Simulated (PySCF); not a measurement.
# SnO (tin(ii) oxide) at B2PLYP/STO-6G

Aim: the vertical ionisation energy of SnO (tin(ii) oxide) at B2PLYP/STO-6G, from 2 runs. Input form: a Python script.

The calculation is run with PySCF 2.14.0.

15 further runs of the same task are left out: 6 that didn't finish, 9 set aside as unsound or not needed.

## 1. The system as given

SnO has 2 atoms, charge 0, and is taken as a singlet. As SMILES, `[O]=[Sn]`. The shape comes from GFN2-xTB, which is rough for such elements, and wasn't checked as a minimum.

Bond lengths: O1–Sn2 1.804 Å.

## 2. A single-point energy at B2PLYP/STO-6G

calc.py reads:

```python
from pyscf import gto, dft, mp

mol = gto.Mole()
mol.atom = '''
O      0.000000     0.000000     0.000000
Sn     0.000000     0.000000     3.408272
'''
mol.max_memory = 1860
mol.verbose = 3
mol.basis = 'sto-6g'
mol.unit = 'bohr'
mol.build()

calc0 = dft.RKS(mol)
calc0.xc = '0.53*HF + 0.47*B88, 0.73*LYP'
calc0.conv_tol = 1e-10
calc0.grids.level = 5
calc0.kernel()
if not calc0.converged:
    calc0 = calc0.newton().run(calc0.mo_coeff, calc0.mo_occ)

pt = mp.MP2(calc0, frozen=19).run()
energy = calc0.e_tot + 0.27 * pt.e_corr
print('PT2 part  %.8f' % (0.27 * pt.e_corr))
print('Final energy', energy)
```

On the command line:

```
$ OMP_NUM_THREADS=1 python calc.py
```

What it wrote:

```text
converged SCF energy = -6070.67158034692
E(RMP2) = -6070.93946312772  E_corr = -0.267882780798943
E(SCS-RMP2) = -6070.92753091916  E_corr = -0.2559505722352
PT2 part  -0.07232835
Final energy -6070.743908697738
```

It took 4.5 s on 1 thread of Arm Neoverse V1, shared host; peak memory 0.23 GiB.

## 3. The doublet cation at the same level

input.py reads:

```python
from pyscf import gto, dft, mp

mol = gto.Mole()
mol.atom = '''
O      0.000000     0.000000     0.000000
Sn     0.000000     0.000000     1.803580
'''
mol.spin = 1
mol.charge = 1
mol.verbose = 3
mol.basis = 'sto-6g'
mol.max_memory = 1860
mol.build()

calc0 = dft.UKS(mol, xc='0.53*HF + 0.47*B88, 0.73*LYP')
calc0.conv_tol = 1e-10
calc0.grids.level = 5
calc0.kernel()
if not calc0.converged:
    calc0 = calc0.newton().run(calc0.mo_coeff, calc0.mo_occ)

pt = mp.MP2(calc0, frozen=19).run()
e_final = calc0.e_tot + 0.27 * pt.e_corr
print('PT2 part  %.8f' % (0.27 * pt.e_corr))
print('Final energy', e_final)
```

On the command line:

```
$ OMP_NUM_THREADS=1 python input.py
```

What it wrote:

```text
WARN: HOMO -0.57467503326841 >= LUMO -0.574675033268406

converged SCF energy = -6070.45193046979  <S^2> = 0.80751635  2S+1 = 2.0567123
E(UMP2) = -6070.61349153358  E_corr = -0.161561063792348
E(SCS-UMP2) = -6070.6030948311  E_corr = -0.151164361318781
PT2 part  -0.04362149
Final energy -6070.495551957009
```

Wall time 7.5 s (1 thread of Arm Neoverse V1, shared host); peak memory 0.23 GiB.

## 4. Results

At B2PLYP/STO-6G, 19 core orbitals frozen:

| quantity | value |
| --- | --- |
| singlet SnO: total energy | -6070.74391 Eh |
| singlet SnO: dipole moment (SCF part) | 1.27 D |
| singlet SnO: HOMO energy (SCF part's orbitals) | -4.53 eV |
| singlet SnO: LUMO energy (SCF part's orbitals) | 3.36 eV |
| singlet SnO: HOMO–LUMO gap (SCF part's orbitals) | 7.90 eV |
| doublet cation: total energy | -6070.49555 Eh |
| doublet cation: HOMO energy (SCF part's orbitals) (highest over α and β) | -14.01 eV |
| doublet cation: LUMO energy (SCF part's orbitals) (lowest over α and β) | -7.18 eV |
| doublet cation: ⟨S²⟩ | 0.808 |
| vertical ionisation energy (to the doublet cation) | 6.758 eV |

In words: Removing an electron at fixed nuclei costs 6.76 eV (156 kcal/mol). −ε(HOMO) before ionisation, 4.53 eV, is 2.22 eV below this ionisation energy. In a minimal basis such a difference can be off by several eV, whatever the method. Relativity is left out (singlet SnO) although the molecule holds a heavy atom. Relativity is left out (doublet cation) although the molecule holds a heavy atom.
